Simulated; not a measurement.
# Y4GeS3: the cost of one run

Program: an electronic-structure code. Level of theory: DFT PBE, scalar-relativistic, plane waves, PAW. These are calculated values, not measurements.

2 further runs of the same task are left out: 2 set aside as unsound or not needed.

## Step 1: The structure to begin with

The cell holds 24 atoms (Ge3S9Y12): a = 8.558 Å, b = 8.293 Å, c = 8.519 Å, α = 86.68°, β = 94.90°, γ = 89.45°.

It is the last frame of an earlier stage of the same melt, run at 2200 K.

Its coordinates follow in the input file.

## Step 2: Langevin stage at 1580 K

One k point, a Fermi-Dirac width of 0.136 eV and a fixed cell.

File input.yaml:

```yaml
crystal:
  lattice:
    - [8.55056, 0.045624, -0.365551]
    - [0.045624, 8.289621, 0.244408]
    - [-0.365551, 0.244408, 8.507826]
  atoms:
    - { symbol: "Y", position: [0.3855803347, 0.4717103992, 0.625700593] }
    - { symbol: "Y", position: [0.8417559723, 0.3376990526, 0.8425801983] }
    - { symbol: "Y", position: [0.2892939243, 0.9872031011, 0.5005683828] }
    - { symbol: "Y", position: [0.8936015036, 0.1916369531, 0.4893399919] }
    - { symbol: "Y", position: [0.0724293462, 0.5837838275, 0.3603647602] }
    - { symbol: "Y", position: [0.4524443971, 0.1172477105, 0.2110315547] }
    - { symbol: "Y", position: [0.1294100671, 0.7515830551, 0.8004268635] }
    - { symbol: "Y", position: [0.7048865227, 0.5891802345, 0.126126129] }
    - { symbol: "Y", position: [0.703330529, 0.8411986563, 0.5407627548] }
    - { symbol: "Y", position: [0.9811266012, 0.0118092507, 0.1597995424] }
    - { symbol: "Y", position: [0.2608951455, 0.4219184547, 0.9967587684] }
    - { symbol: "Y", position: [0.5489571703, 0.1097663853, 0.8439461302] }
    - { symbol: Ge, position: [0.4301364365, 0.7064799001, 0.3404878729] }
    - { symbol: Ge, position: [0.1777509155, 0.2884275613, 0.2817526747] }
    - { symbol: Ge, position: [0.7005996391, 0.5080429523, 0.4621848251] }
    - { symbol: S, position: [0.8358458597, 0.026193191, 0.8627306139] }
    - { symbol: S, position: [0.7428890827, 0.2209471332, 0.1415154235] }
    - { symbol: S, position: [0.0069395279, 0.8231598521, 0.5117910202] }
    - { symbol: S, position: [0.4483712199, 0.7211625616, 0.7565608954] }
    - { symbol: S, position: [0.9945100236, 0.5679046118, 0.0526310639] }
    - { symbol: S, position: [0.2802407959, 0.0936392027, 0.9185776969] }
    - { symbol: S, position: [0.0552290844, 0.4759714038, 0.7050208011] }
    - { symbol: S, position: [0.5457189455, 0.1298175003, 0.5213388961] }
    - { symbol: S, position: [0.4315280293, 0.812267761, 0.0479839967] }
  symmetry: { detect: false }
basis:
  ecutwfc: 420
  xc_grid: 1
kpoints:
  mp_grid: { grid: [1, 1, 1], shift: [0.25, 0.25, 0.25] }
hamiltonian:
  xc: pbe
scf:
  occupations: { method: fermi_dirac, width: 0.1362 }
  lower_state_search: "off"
  convergence: { dr2_threshold: 1.0e-05 }
output:
  forces: true
  stress: true
md:
  timestep: 3.0
  n_steps: 114
  ensemble: nvt_langevin
  friction: 0.005
  temperature: 1580.0
  initial_velocities: maxwell_boltzmann
  seed: 1247
```

On the command line:

```
$ dft run input.yaml --threads 2 --pin off --max-ram 5120MiB --backend cpu --events-out ev --progress --plain --runs-dir out
```

Q: Estimate wall time and peak memory on 2 threads of Intel Xeon 6975P-C (Granite Rapids), shared host.

About 4.1 min, with a peak of 0.88 GiB.
